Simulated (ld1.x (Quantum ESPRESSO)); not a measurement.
# Chromium: generating and testing an ultrasoft potential

Do these settings give a usable potential? It is generated, then checked for transferability, scattering, ghosts and hardness.

Method: ld1.x (Quantum ESPRESSO) 7.5, PBE, scalar-relativistic.

### Step 1. Settings

Typed settings, in words:

```json
{"element": "chromium (Cr, Z = 24)", "type": "ultrasoft", "frozen core": "[Ne]", "valence charge": "14", "reference configuration": "3s2 3p6 3d5 4s0.5 4p0 (charge +0.5)", "partial waves": "3s (bound): rcut 1.65, rcutus 1.85 bohr; 4s (bound): rcut 1.65, rcutus 1.85 bohr; 3p (bound): rcut 1.35, rcutus 1.55 bohr; 4p (bound, empty): rcut 1.35, rcutus 1.55 bohr; 3d (bound): rcut 1.15, rcutus 1.35 bohr; 3d channel at -0.1 Ry: rcut 1.15, rcutus 1.35 bohr", "local potential": "all-electron potential smoothed inside 1.55 bohr (lloc = -1)", "core correction": "Bessel-smoothed model core inside 0.90 bohr", "augmentation charge": "built from norm-conserving waves at rcut, not smoothed further"}
```

An earlier all-electron run gives the scale for the radii.

All-electron outer shells of the reference configuration (PBE, scalar-relativistic, ld1.x):

| shell | level (eV) | outermost node (bohr) | outermost maximum (bohr) |
| --- | --- | --- | --- |
| 2s | -670.33 | 0.09 | 0.24 |
| 2p | -563.89 | – | 0.20 |
| 3s | -77.28 | 0.36 | 0.78 |
| 3p | -48.75 | 0.33 | 0.80 |
| 4s | -6.86 | 1.12 | 2.68 |
| 3d | -6.21 | – | 0.84 |
| 4p | -3.36 | 1.24 | 3.52 |

### Step 2. Generation

Input file Cr.in:

```
 &input
   title='Cr', zed=24., rel=1, dft='PBE', iswitch=3,
   config='[Ar] 3d5 4s0.5 4p0',
   nld=3, rlderiv=2.00, eminld=-8.0, emaxld=5.0, deld=0.04
 /
 &inputp
   pseudotype=3, tm=.true., lloc=-1, rcloc=1.55,
   nlcc=.true., new_core_ps=.true., rcore=0.90,
   file_pseudopw='Cr.UPF', file_wfcaegen='ae.wfc', file_wfcncgen='nc.wfc', file_beta='beta', file_chi='chi', file_wfcusgen='us.wfc'
 /
6
3S  1  0   2.00   0.00  1.65  1.85  0.0
4S  2  0   0.50   0.00  1.65  1.85  0.0
3P  2  1   6.00   0.00  1.35  1.55  0.0
4P  3  1   0.00   0.00  1.35  1.55  0.0
3D  3  2   5.00   0.00  1.15  1.35  0.0
3D  3  2   0.00  -0.10  1.15  1.35  0.0
 &test
   configts(1)='3s2 3p6 3d5 4s0.5 4p0'
 /
```

On the command line:

```sh
$ ld1.x < Cr.in > Cr.out
```

What the program wrote to Cr.out (without the banner and most projector matrices):

```text
     Program LD1 v.7.5
     --------------------------- All-electron run ----------------------------

     Cr
     scalar relativistic calculation

     atomic number is 24.00
     dft =PBE   lsd =0 sic =0 latt =0  beta=0.20 tr2=1.0E-14
     Exchange-correlation= PBE
                           (   1   4   3   4   0   0   0)
     mesh =1183 r(mesh) =  99.18097 a.u. xmin = -7.00 dx = 0.01250
     1 Ry =  13.60569312 eV, c = 137.03599908

     n l     nl                  e(Ry)          e(Ha)          e(eV)
     1 0     1S 1( 2.00)      -432.4861      -216.2431     -5884.2736
     2 0     2S 1( 2.00)       -49.2685       -24.6342      -670.3316
     2 1     2P 1( 6.00)       -41.4455       -20.7228      -563.8950
     3 0     3S 1( 2.00)        -5.6799        -2.8400       -77.2791
     3 1     3P 1( 6.00)        -3.5832        -1.7916       -48.7518
     3 2     3D 1( 5.00)        -0.4561        -0.2280        -6.2053
     4 0     4S 1( 0.50)        -0.5044        -0.2522        -6.8632
     4 1     4P 1( 0.00)        -0.2469        -0.1234        -3.3588

     final scf error:  6.8E-16 reached in  36 iterations

     Etot =   -2100.859459 Ry,   -1050.429729 Ha,  -28583.649091 eV

     Ekin =    2122.134540 Ry,    1061.067270 Ha,   28873.111315 eV
     Encl =   -5007.956735 Ry,   -2503.978368 Ha,  -68136.722510 eV
     Eh   =     882.068440 Ry,     441.034220 Ha,   12001.152511 eV
     Exc  =     -97.105704 Ry,     -48.552852 Ha,   -1321.190407 eV

     normalization and overlap integrals

     s(1S/1S) =  1.000000  <r> =   0.0636  <r2> =    0.0054  r(max) =   0.0417
     s(2S/2S) =  1.000000  <r> =   0.2931  <r2> =    0.1015  r(max) =   0.2428
     s(2P/2P) =  1.000000  <r> =   0.2598  <r2> =    0.0831  r(max) =   0.1988
     s(3S/3S) =  1.000000  <r> =   0.9026  <r2> =    0.9416  r(max) =   0.7764
     s(3P/3P) =  1.000000  <r> =   0.9671  <r2> =    1.1061  r(max) =   0.7961
     s(3D/3D) =  1.000000  <r> =   1.4631  <r2> =    2.9948  r(max) =   0.8369
     s(4S/4S) =  1.000000  <r> =   3.2367  <r2> =   12.0994  r(max) =   2.6763
     s(4P/4P) =  1.000000  <r> =   4.4007  <r2> =   22.6075  r(max) =   3.5235

     ------------------------ End of All-electron run ------------------------

     --------------------- Generating US pseudopotential ---------------------

      Generating local potential from pseudized AE potential:
      Matching radius rcloc =   1.5500

      Local pseudo, rcloc= 1.564 Estimated cut-off energy=    10.00 Ry

      Computing core charge for nlcc:

       r > 0.90 : true rho core
      Core charge pseudized with two Bessel functions
      Integrated core pseudo-charge :   0.40

      Wfc   3S  rcut= 1.644  Using Troullier-Martins method
      Wfc-us  3S rcutus= 1.863  Estimated cut-off energy=    16.37 Ry

      Wfc   4S  rcut= 1.644  Using Troullier-Martins method
      Wfc-us  4S rcutus= 1.863  Estimated cut-off energy=    33.84 Ry

      Wfc   3P  rcut= 1.346  Using Troullier-Martins method
      Wfc-us  3P rcutus= 1.564  Estimated cut-off energy=    34.31 Ry

      Wfc   4P  rcut= 1.346  Using Troullier-Martins method
      Wfc-us  4P rcutus= 1.564  Estimated cut-off energy=    63.80 Ry

      Wfc   3D  rcut= 1.158  Using Troullier-Martins method
      Wfc-us  3D rcutus= 1.346  Estimated cut-off energy=    62.77 Ry

      Wfc   3D  rcut= 1.158  Using Troullier-Martins method
      Wfc-us  3D rcutus= 1.346  Estimated cut-off energy=    64.29 Ry

     ------------------- End of pseudopotential generation -------------------

     [... the all-electron block is printed once more ...]


     Computing logarithmic derivative in   1.99514
     Computing logarithmic derivative in   1.99514
     Computing the partial wave expansion
     R is outside the sphere for l=    0 j= 0.00
     R is outside the sphere for l=    0 j= 0.00
     R is outside the sphere for l=    1 j= 0.00
     R is outside the sphere for l=    1 j= 0.00
     R is outside the sphere for l=    2 j= 0.00
     R is outside the sphere for l=    2 j= 0.00

     ---------------------- Testing the pseudopotential ----------------------

     Cr
     scalar relativistic calculation

     atomic number is 24.00   valence charge is 14.00
     dft =PBE   lsd =0 sic =0 latt =0  beta=0.20 tr2=1.0E-14
     mesh =1183 r(mesh) =  99.18097 xmin = -7.00 dx = 0.01250

     n l     nl             e AE (Ry)        e PS (Ry)    De AE-PS (Ry)
     1 0     3S   1( 2.00)       -5.67991       -5.71551        0.03560  !
     2 1     3P   1( 6.00)       -3.58319       -3.61861        0.03542  !
     3 2     3D   1( 5.00)       -0.45608       -0.48869        0.03260  !
     2 0     4S   1( 0.50)       -0.50443       -0.40258       -0.10185  !
     3 1     4P   1( 0.00)       -0.24687       -0.22684       -0.02003  !

     eps = 9.7E-16  iter = 15

     Etot =   -2100.859459 Ry,   -1050.429729 Ha,  -28583.649091 eV
     Etotps =  -174.231362 Ry,     -87.115681 Ha,   -2370.538446 eV

     Ekin =      50.654797 Ry,      25.327399 Ha,     689.193624 eV
     Encl =    -349.829273 Ry,    -174.914637 Ha,   -4759.669738 eV
     Ehrt =     143.583974 Ry,      71.791987 Ha,    1953.559485 eV
     Ecxc =     -20.669659 Ry,     -10.334829 Ha,    -281.225036 eV
     (Ecc =      -0.487051 Ry,      -0.243525 Ha,      -6.626665 eV)
     Epseu=       2.028799 Ry,       1.014400 Ha,      27.603220 eV

     ---------------------- End of pseudopotential test ----------------------
```

It took 2.4 s on 1 thread of Neoverse-V2, shared host. (Generation and the later configuration tests together.)

Partial waves on a coarse radial grid (AE all-electron, PS pseudo):

```csv
r (bohr),4s AE,4s PS,3d AE,3d PS
0.093,-0.0250,0.2142,0.0383,0.0029
0.185,-0.1566,0.4099,0.1678,0.0221
0.278,-0.1020,0.5765,0.3354,0.0700
0.370,0.0281,0.6990,0.4910,0.1502
0.463,0.1513,0.7728,0.6175,0.2601
0.555,0.2311,0.7937,0.7084,0.3857
0.648,0.2634,0.7643,0.7677,0.5134
0.740,0.2542,0.6917,0.7989,0.6243
0.833,0.2142,0.5839,0.8090,0.7078
0.925,0.1547,0.4545,0.8036,0.7563
1.018,0.0831,0.3125,0.7875,0.7721
1.110,0.0074,0.1719,0.7647,0.7625
1.203,-0.0697,0.0383,0.7373,0.7378
1.295,-0.1434,-0.0793,0.7078,0.7079
1.388,-0.2133,-0.1806,0.6770,0.6770
1.480,-0.2770,-0.2633,0.6462,0.6462
1.573,-0.3351,-0.3311,0.6155,0.6155
1.665,-0.3863,-0.3858,0.5860,0.5860
1.758,-0.4317,-0.4317,0.5571,0.5571
1.850,-0.4705,-0.4705,0.5297,0.5297
1.943,-0.5040,-0.5040,0.5031,0.5031
2.035,-0.5317,-0.5317,0.4781,0.4781
2.128,-0.5546,-0.5546,0.4541,0.4541
2.220,-0.5728,-0.5728,0.4314,0.4314
2.313,-0.5869,-0.5869,0.4097,0.4097
2.405,-0.5970,-0.5970,0.3893,0.3893
```

(Part 1 of 2 ends here.)
